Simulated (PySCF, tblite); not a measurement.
# C7H9AlClPS, a complex of two parts: infrared bands, NMR shifts, interaction energy and core binding energies, part 4 of 4

tblite 0.8.0 and PySCF 2.14.0. Atoms count from 0, parts from 1.

### 8 Counterpoise and decomposition: B3LYP-D4/STO-3G

Job settings and geometry (Å):

```
{"job": {"kind": "inter", "xc": "B3LYP", "basis": "STO-3G", "disp": "d4", "grid": 0, "scf": {"max_cycle": 78}}, "charge": 0, "multiplicity": 1, "parts": [{"atoms": "0-9", "charge": 0, "multiplicity": 1}, {"atoms": "10-19", "charge": 0, "multiplicity": 1}]}
P      3.456412    -0.406733    -0.047274
C      1.928010    -0.103659    -0.053763
C      0.556365     0.146813    -0.066962
C     -0.447099    -0.873617    -0.112722
C     -1.705741    -0.356574    -0.088184
S     -1.709103     1.359347    -0.035747
C     -0.000592     1.401406    -0.019132
H     -0.220631    -1.924540    -0.058155
H     -2.636233    -0.887685    -0.049829
H      0.515382     2.340866     0.013618
C     -2.593490    -1.553036    -2.989845
Al    -0.696406    -0.939270    -2.871777
C      0.847861    -2.203277    -2.845661
Cl    -0.298154     1.005743    -3.362295
H     -2.809034    -2.418690    -2.358121
H     -2.828336    -1.865146    -4.012395
H     -3.324510    -0.776007    -2.741427
H      1.114159    -2.496398    -3.866188
H      0.646991    -3.132917    -2.307956
H      1.755878    -1.767318    -2.415061
```

Method: B3LYP-D4/STO-3G interaction energy, counterpoise and uncorrected, gas phase.

Log:

```text
part 1, own basis, geometry of the cluster
final grid: 10544 points
cycle   1  E = -921.2040822669  dE =  1.022e+00  |g| = 2.842e-01  |ddm| = 5.055e+00
cycle   2  E = -921.0321843999  dE =  1.719e-01  |g| = 7.833e-01  |ddm| = 1.242e+00
cycle   3  E = -921.2270489981  dE = -1.949e-01  |g| = 9.765e-02  |ddm| = 1.029e+00
cycle   4  E = -921.2298458450  dE = -2.797e-03  |g| = 4.294e-02  |ddm| = 1.950e-01
cycle   5  E = -921.2305120486  dE = -6.662e-04  |g| = 6.671e-03  |ddm| = 6.909e-02
cycle   6  E = -921.2305236283  dE = -1.158e-05  |g| = 2.692e-03  |ddm| = 1.232e-02
cycle   7  E = -921.2305258368  dE = -2.208e-06  |g| = 9.815e-04  |ddm| = 4.890e-03
cycle   8  E = -921.2305261691  dE = -3.323e-07  |g| = 2.136e-04  |ddm| = 1.609e-03
cycle   9  E = -921.2305261863  dE = -1.718e-08  |g| = 3.854e-05  |ddm| = 3.871e-04
cycle  10  E = -921.2305261867  dE = -4.602e-10  |g| = 1.180e-05  |ddm| = 6.474e-05
converged SCF energy = -921.2305261867

part 2, own basis, geometry of the cluster
final grid: 9144 points
cycle   1  E = -773.6748019937  dE = -4.385e-01  |g| = 4.488e-01  |ddm| = 3.540e+00
cycle   2  E = -773.6924206221  dE = -1.762e-02  |g| = 4.062e-01  |ddm| = 1.357e+00
cycle   3  E = -773.7484595169  dE = -5.604e-02  |g| = 1.944e-02  |ddm| = 6.274e-01
cycle   4  E = -773.7486061632  dE = -1.466e-04  |g| = 5.187e-03  |ddm| = 4.669e-02
cycle   5  E = -773.7486179795  dE = -1.182e-05  |g| = 3.981e-04  |ddm| = 1.055e-02
cycle   6  E = -773.7486180657  dE = -8.619e-08  |g| = 4.400e-05  |ddm| = 1.045e-03
cycle   7  E = -773.7486180665  dE = -8.502e-10  |g| = 2.331e-05  |ddm| = 1.208e-04
converged SCF energy = -773.7486180665

part 1, own basis, relaxed alone
final grid: 10544 points
cycle   1  E = -921.2044510278  dE =  1.026e+00  |g| = 2.834e-01  |ddm| = 5.056e+00
cycle   2  E = -921.0335477897  dE =  1.709e-01  |g| = 7.813e-01  |ddm| = 1.237e+00
cycle   3  E = -921.2272599152  dE = -1.937e-01  |g| = 9.735e-02  |ddm| = 1.025e+00
cycle   4  E = -921.2300346582  dE = -2.775e-03  |g| = 4.298e-02  |ddm| = 1.946e-01
cycle   5  E = -921.2307005304  dE = -6.659e-04  |g| = 6.690e-03  |ddm| = 6.926e-02
cycle   6  E = -921.2307118575  dE = -1.133e-05  |g| = 2.841e-03  |ddm| = 1.238e-02
cycle   7  E = -921.2307142904  dE = -2.433e-06  |g| = 1.009e-03  |ddm| = 5.059e-03
cycle   8  E = -921.2307146419  dE = -3.516e-07  |g| = 1.973e-04  |ddm| = 1.628e-03
cycle   9  E = -921.2307146568  dE = -1.486e-08  |g| = 3.992e-05  |ddm| = 3.697e-04
cycle  10  E = -921.2307146573  dE = -5.007e-10  |g| = 1.224e-05  |ddm| = 6.820e-05
converged SCF energy = -921.2307146573

part 2, own basis, relaxed alone
final grid: 9144 points
cycle   1  E = -773.6780091339  dE = -4.333e-01  |g| = 4.461e-01  |ddm| = 3.542e+00
cycle   2  E = -773.6968143986  dE = -1.881e-02  |g| = 3.980e-01  |ddm| = 1.334e+00
cycle   3  E = -773.7502181344  dE = -5.340e-02  |g| = 1.972e-02  |ddm| = 6.113e-01
cycle   4  E = -773.7503682739  dE = -1.501e-04  |g| = 5.018e-03  |ddm| = 4.661e-02
cycle   5  E = -773.7503792377  dE = -1.096e-05  |g| = 3.651e-04  |ddm| = 1.008e-02
cycle   6  E = -773.7503793106  dE = -7.292e-08  |g| = 3.411e-05  |ddm| = 9.802e-04
cycle   7  E = -773.7503793113  dE = -7.130e-10  |g| = 4.793e-06  |ddm| = 9.302e-05
converged SCF energy = -773.7503793113

cluster
final grid: 19680 points
cycle   1  E = -1694.9883921008  dE = -1.801e-02  |g| = 6.896e-02  |ddm| = 5.400e-01
cycle   2  E = -1694.9813188234  dE =  7.073e-03  |g| = 1.661e-01  |ddm| = 3.017e-01
cycle   3  E = -1694.9895373726  dE = -8.219e-03  |g| = 4.130e-02  |ddm| = 2.246e-01
cycle   4  E = -1694.9900888572  dE = -5.515e-04  |g| = 5.371e-03  |ddm| = 5.999e-02
cycle   5  E = -1694.9900965659  dE = -7.709e-06  |g| = 2.960e-03  |ddm| = 1.170e-02
cycle   6  E = -1694.9900993798  dE = -2.814e-06  |g| = 5.484e-04  |ddm| = 4.440e-03
cycle   7  E = -1694.9900994861  dE = -1.064e-07  |g| = 1.938e-04  |ddm| = 1.120e-03
cycle   8  E = -1694.9900994979  dE = -1.174e-08  |g| = 4.127e-05  |ddm| = 2.859e-04
cycle   9  E = -1694.9900994986  dE = -6.949e-10  |g| = 8.483e-06  |ddm| = 8.265e-05
converged SCF energy = -1694.9900994986

part 1 in the basis of the cluster
final grid: 19680 points
cycle   1  E = -921.2377486355  dE = -6.940e-03  |g| = 1.186e-02  |ddm| = 1.844e-01
cycle   2  E = -921.2378196667  dE = -7.103e-05  |g| = 1.001e-02  |ddm| = 3.623e-02
cycle   3  E = -921.2378332875  dE = -1.362e-05  |g| = 8.674e-03  |ddm| = 2.451e-02
cycle   4  E = -921.2378500023  dE = -1.671e-05  |g| = 4.873e-03  |ddm| = 1.444e-02
cycle   5  E = -921.2378569390  dE = -6.937e-06  |g| = 1.149e-03  |ddm| = 7.077e-03
cycle   6  E = -921.2378574218  dE = -4.828e-07  |g| = 1.761e-04  |ddm| = 1.895e-03
cycle   7  E = -921.2378574325  dE = -1.070e-08  |g| = 3.483e-05  |ddm| = 3.188e-04
cycle   8  E = -921.2378574330  dE = -5.002e-10  |g| = 1.173e-05  |ddm| = 7.661e-05
converged SCF energy = -921.2378574330

part 2 in the basis of the cluster
final grid: 19680 points
cycle   1  E = -773.7519124955  dE = -3.305e-03  |g| = 5.483e-03  |ddm| = 9.122e-02
cycle   2  E = -773.7519345610  dE = -2.207e-05  |g| = 1.292e-03  |ddm| = 1.027e-02
cycle   3  E = -773.7519349063  dE = -3.452e-07  |g| = 1.102e-03  |ddm| = 3.422e-03
cycle   4  E = -773.7519352976  dE = -3.913e-07  |g| = 5.734e-05  |ddm| = 1.565e-03
cycle   5  E = -773.7519352991  dE = -1.502e-09  |g| = 2.092e-05  |ddm| = 1.633e-04
cycle   6  E = -773.7519352993  dE = -1.667e-10  |g| = 4.430e-06  |ddm| = 4.174e-05
converged SCF energy = -773.7519352993

Interaction energy (kcal/mol)
  counterpoise      -10.787
  uncorrected       -17.298
  dispersion part   -10.594
  deformation         1.218
  binding            -9.569

Decomposition of the uncorrected value (kcal/mol)
  electrostatic      -4.635
  Pauli              10.306
  orbital           -12.375
  dispersion        -10.594

Charge of each part in the cluster: 0.052 -0.052
```

It took 5.1 s on 1 thread of Arm Neoverse V2, shared host; peak memory 0.5 GiB.

A normal end doesn't make this result sound: grid level 0 is too coarse; the basis STO-3G is minimal.

### 9 Interaction energy: minimum 2 of the search, PBE0-D3(BJ)/def2-SVP

Job settings and geometry (Å):

```
{"job": {"kind": "inter", "xc": "PBE0", "basis": "def2-SVP", "disp": "d3bj"}, "charge": 0, "multiplicity": 1, "parts": [{"atoms": "0-9", "charge": 0, "multiplicity": 1}, {"atoms": "10-19", "charge": 0, "multiplicity": 1}]}
P      3.415910    -0.721404    -0.136659
C      1.956524    -0.210000    -0.330727
C      0.650670     0.233354    -0.515746
C     -0.503262    -0.430086    -0.003235
C     -1.650450     0.226761    -0.293031
S     -1.382348     1.666231    -1.191093
C      0.310633     1.372511    -1.224947
H     -0.451164    -1.349745     0.552190
H     -2.653104    -0.052626    -0.035023
H      0.984592     2.145292    -1.548331
C     -0.960061    -1.169645    -3.374354
Al     0.170207     0.458144    -3.633315
C     -0.486062     2.183273    -4.402277
Cl     2.197426     0.152905    -3.709781
H     -0.915053    -1.773870    -4.287580
H     -2.020323    -0.976434    -3.193217
H     -0.611585    -1.829501    -2.572069
H     -1.549793     2.374360    -4.239970
H     -0.335908     2.199346    -5.486809
H      0.053714     3.058494    -4.020652
```

Level: PBE0-D3(BJ)/def2-SVP interaction energy, counterpoise and uncorrected, gas phase.

Log:

```text
part 1, own basis, geometry of the cluster
coarse grid: 10544 points
cycle   1  E = -930.8237464173  dE =  1.233e+00  |g| = 3.117e-01  |ddm| = 3.999e+00
cycle   2  E = -930.7436131260  dE =  8.013e-02  |g| = 5.934e-01  |ddm| = 1.018e+00
cycle   3  E = -930.8440824343  dE = -1.005e-01  |g| = 1.675e-01  |ddm| = 7.851e-01
cycle   4  E = -930.8518536746  dE = -7.771e-03  |g| = 4.751e-02  |ddm| = 2.080e-01
cycle   5  E = -930.8524579971  dE = -6.043e-04  |g| = 1.802e-02  |ddm| = 8.421e-02
cycle   6  E = -930.8525436228  dE = -8.563e-05  |g| = 6.131e-03  |ddm| = 2.536e-02
cycle   7  E = -930.8525535810  dE = -9.958e-06  |g| = 1.232e-03  |ddm| = 7.767e-03
final grid: 95832 points
cycle   8  E = -930.9547544376  dE =  7.157e-07  |g| = 1.056e-02  |ddm| = 3.269e-02
cycle   9  E = -930.9546169857  dE =  1.375e-04  |g| = 2.364e-02  |ddm| = 3.642e-02
cycle  10  E = -930.9547802183  dE = -1.632e-04  |g| = 4.749e-03  |ddm| = 2.806e-02
cycle  11  E = -930.9547866923  dE = -6.474e-06  |g| = 3.252e-04  |ddm| = 4.751e-03
cycle  12  E = -930.9547867175  dE = -2.521e-08  |g| = 1.530e-04  |ddm| = 6.109e-04
cycle  13  E = -930.9547867238  dE = -6.233e-09  |g| = 3.519e-05  |ddm| = 1.894e-04
cycle  14  E = -930.9547867241  dE = -3.126e-10  |g| = 1.435e-05  |ddm| = 5.750e-05
converged SCF energy = -930.9547867241

part 2, own basis, geometry of the cluster
coarse grid: 9144 points
cycle   1  E = -781.7360829573  dE = -2.165e-02  |g| = 4.803e-01  |ddm| = 2.954e+00
cycle   2  E = -781.7262171548  dE =  9.866e-03  |g| = 5.155e-01  |ddm| = 1.047e+00
cycle   3  E = -781.8004819060  dE = -7.426e-02  |g| = 2.778e-02  |ddm| = 5.369e-01
cycle   4  E = -781.8006674569  dE = -1.856e-04  |g| = 1.166e-02  |ddm| = 4.995e-02
cycle   5  E = -781.8007035193  dE = -3.606e-05  |g| = 1.993e-03  |ddm| = 1.611e-02
cycle   6  E = -781.8007046966  dE = -1.177e-06  |g| = 3.637e-04  |ddm| = 2.979e-03
final grid: 78288 points
cycle   7  E = -781.8899029642  dE = -1.248e-05  |g| = 6.106e-03  |ddm| = 1.640e-02
cycle   8  E = -781.8898999747  dE =  2.990e-06  |g| = 6.935e-03  |ddm| = 1.179e-02
cycle   9  E = -781.8899128514  dE = -1.288e-05  |g| = 3.262e-04  |ddm| = 6.411e-03
cycle  10  E = -781.8899128806  dE = -2.922e-08  |g| = 4.322e-05  |ddm| = 4.922e-04
cycle  11  E = -781.8899128811  dE = -4.268e-10  |g| = 1.963e-05  |ddm| = 8.216e-05
converged SCF energy = -781.8899128811

part 1, own basis, relaxed alone: E = -930.9560943021 (as before)

part 2, own basis, relaxed alone: E = -781.8919430807 (as before)

cluster
final grid: 174112 points
cycle   1  E = -1712.8459466990  dE = -1.867e-02  |g| = 1.652e-01  |ddm| = 1.344e+00
cycle   2  E = -1712.8229648360  dE =  2.298e-02  |g| = 3.186e-01  |ddm| = 7.358e-01
cycle   3  E = -1712.8530769252  dE = -3.011e-02  |g| = 6.408e-02  |ddm| = 4.516e-01
cycle   4  E = -1712.8541297164  dE = -1.053e-03  |g| = 2.361e-02  |ddm| = 8.901e-02
cycle   5  E = -1712.8542818918  dE = -1.522e-04  |g| = 5.071e-03  |ddm| = 3.200e-02
cycle   6  E = -1712.8542892718  dE = -7.380e-06  |g| = 1.745e-03  |ddm| = 9.778e-03
cycle   7  E = -1712.8542901088  dE = -8.370e-07  |g| = 5.678e-04  |ddm| = 2.963e-03
cycle   8  E = -1712.8542902035  dE = -9.469e-08  |g| = 1.382e-04  |ddm| = 8.393e-04
cycle   9  E = -1712.8542902082  dE = -4.748e-09  |g| = 5.990e-05  |ddm| = 2.191e-04
cycle  10  E = -1712.8542902094  dE = -1.130e-09  |g| = 1.879e-05  |ddm| = 1.089e-04
cycle  11  E = -1712.8542902095  dE = -1.128e-10  |g| = 5.111e-06  |ddm| = 3.093e-05
converged SCF energy = -1712.8542902095

part 1 in the basis of the cluster
final grid: 174112 points
cycle   1  E = -930.9574247089  dE = -2.641e-03  |g| = 5.158e-03  |ddm| = 3.516e-01
cycle   2  E = -930.9574397717  dE = -1.506e-05  |g| = 3.411e-03  |ddm| = 2.139e-02
cycle   3  E = -930.9574387858  dE =  9.859e-07  |g| = 3.933e-03  |ddm| = 8.015e-03
cycle   4  E = -930.9574430949  dE = -4.309e-06  |g| = 1.229e-03  |ddm| = 4.836e-03
cycle   5  E = -930.9574434906  dE = -3.957e-07  |g| = 3.891e-04  |ddm| = 1.698e-03
cycle   6  E = -930.9574435322  dE = -4.159e-08  |g| = 8.443e-05  |ddm| = 5.011e-04
cycle   7  E = -930.9574435343  dE = -2.100e-09  |g| = 1.917e-05  |ddm| = 1.420e-04
cycle   8  E = -930.9574435344  dE = -1.044e-10  |g| = 6.790e-06  |ddm| = 3.393e-05
converged SCF energy = -930.9574435344

part 2 in the basis of the cluster
final grid: 174112 points
cycle   1  E = -781.8931951967  dE = -3.280e-03  |g| = 7.695e-03  |ddm| = 5.446e-01
cycle   2  E = -781.8932126737  dE = -1.748e-05  |g| = 5.641e-03  |ddm| = 3.055e-02
cycle   3  E = -781.8932213901  dE = -8.716e-06  |g| = 1.117e-03  |ddm| = 1.092e-02
cycle   4  E = -781.8932217560  dE = -3.659e-07  |g| = 3.182e-04  |ddm| = 2.075e-03
cycle   5  E = -781.8932217837  dE = -2.772e-08  |g| = 6.476e-05  |ddm| = 4.479e-04
cycle   6  E = -781.8932217847  dE = -1.038e-09  |g| = 1.657e-05  |ddm| = 8.542e-05
cycle   7  E = -781.8932217848  dE = -8.481e-11  |g| = 1.645e-06  |ddm| = 2.304e-05
converged SCF energy = -781.8932217848

Interaction energy (kcal/mol)
  counterpoise       -8.588
  uncorrected       -12.332
  dispersion part    -6.314
  deformation         2.087
  binding            -6.502

Decomposition of the uncorrected value (kcal/mol)
  electrostatic     -15.193
  Pauli              26.124
  orbital           -16.949
  dispersion         -6.314

Charge of each part in the cluster: 0.089 -0.089
```

It took 59 s on 1 thread of Arm Neoverse V2, shared host; peak memory 0.95 GiB.

Counterpoise interaction energy: -8.59 kcal/mol.

### 10 Comparing the runs

Energies in kcal/mol, with wall time:

```tsv
run	counterpoise	BSSE	electrostatic	Pauli	orbital	dispersion	time
PBE0-D3(BJ)/def2-SVP	-9.15	3.21	-11.77	17.70	-12.09	-6.20	57 s
BHandHLYP/cc-pVDZ	-0.56	2.07	-11.65	19.24	-10.23	–	67 s
minimum 2 of the search, PBE0-D3(BJ)/def2-SVP	-8.59	3.74	-15.19	26.12	-16.95	-6.31	59 s
```

### 11 Outcome

The summary covers parts 1 to 4.

| quantity | value |
| --- | --- |
| binding energy (GFN2-xTB) | -9.08 kcal/mol |
| strongest single infrared mode (GFN2-xTB) | 658 cm⁻¹ |
| $^{13}$C shifts against TMS (PBE0/pcSseg-1) | 166.8, 153.3, 142.8, 135.0, 132.6, -2.2, -5.3 ppm |
| $^{1}$H shifts against TMS (PBE0/pcSseg-1) | 8.06, 7.23, 7.14, 0.83, -0.30, -0.31, -0.34, -0.43, -0.55 ppm |
| $^{31}$P shifts against H3PO4 (PBE0/pcSseg-1) | 41.9 ppm |
| $^{33}$S shifts against CS2 (PBE0/pcSseg-1) | 251 ppm |
| $^{27}$Al shifts against AlH4- (PBE0/pcSseg-1) | 131.4 ppm |
| $^{35}$Cl shifts against HCl (PBE0/pcSseg-1) | 11 ppm |
| largest proton shift on binding | H19, +0.75 ppm |
| interaction energy, counterpoise (PBE0-D3(BJ)/def2-SVP) | -9.15 kcal/mol |
| superposition error | 3.21 kcal/mol |
| binding energy (with deformation) | -8.00 kcal/mol |
| ΔG of binding, 298 K, 1 atm (xTB thermal terms) | +4.7 kcal/mol |
| C1s binding energies, SCAN/pcX-2 (standing for 2 of 7 atoms) | C2 291.33, C3 290.90 eV |
| Al2p binding energies, SCAN/pcX-2 | Al11 79.96 eV |
| range of the interaction energy over the runs of this table | -9.15 to -0.56 kcal/mol |
| runs | 8, of which 0 failed and 1 ended on unsound input |

What this shows: At its xTB geometry the search ends with the contact C3···Al11 (inside the van der Waals sum, 2.77 Å); 4 starts can't prove it the lowest minimum. No mode is imaginary at GFN2-xTB; the softest lies at 9 cm⁻¹. At PBE0/pcSseg-1: The widest tensor belongs to P0: span 611 ppm, with a paramagnetic part of -695 ppm. NICS(1)zz of -29 ppm above the planar ring from C2 marks a diatropic (aromatic) ring current. On binding (GIAO PBE0/pcSseg-1 NMR shielding, non-relativistic, gas phase), H19 moves most among the protons, 0.75 ppm downfield. With harmonic xTB thermal terms the free energy of binding in the gas phase is about +4.7 kcal/mol; soft modes make that rough. The geometry is that of tight binding, not a minimum at this level, so the binding values are rough. C2 (carbon bonded to 3 C) binds its C1s electron 0.43 eV more tightly than C3 (carbon bonded to 2 C, H). Only 2 of the 7 C atoms are covered by sound results. The interaction energy runs from -9.15 (PBE0-D3(BJ)/def2-SVP) to -0.56 kcal/mol (BHandHLYP/cc-pVDZ). Some runs hold a dispersion term and some don't.
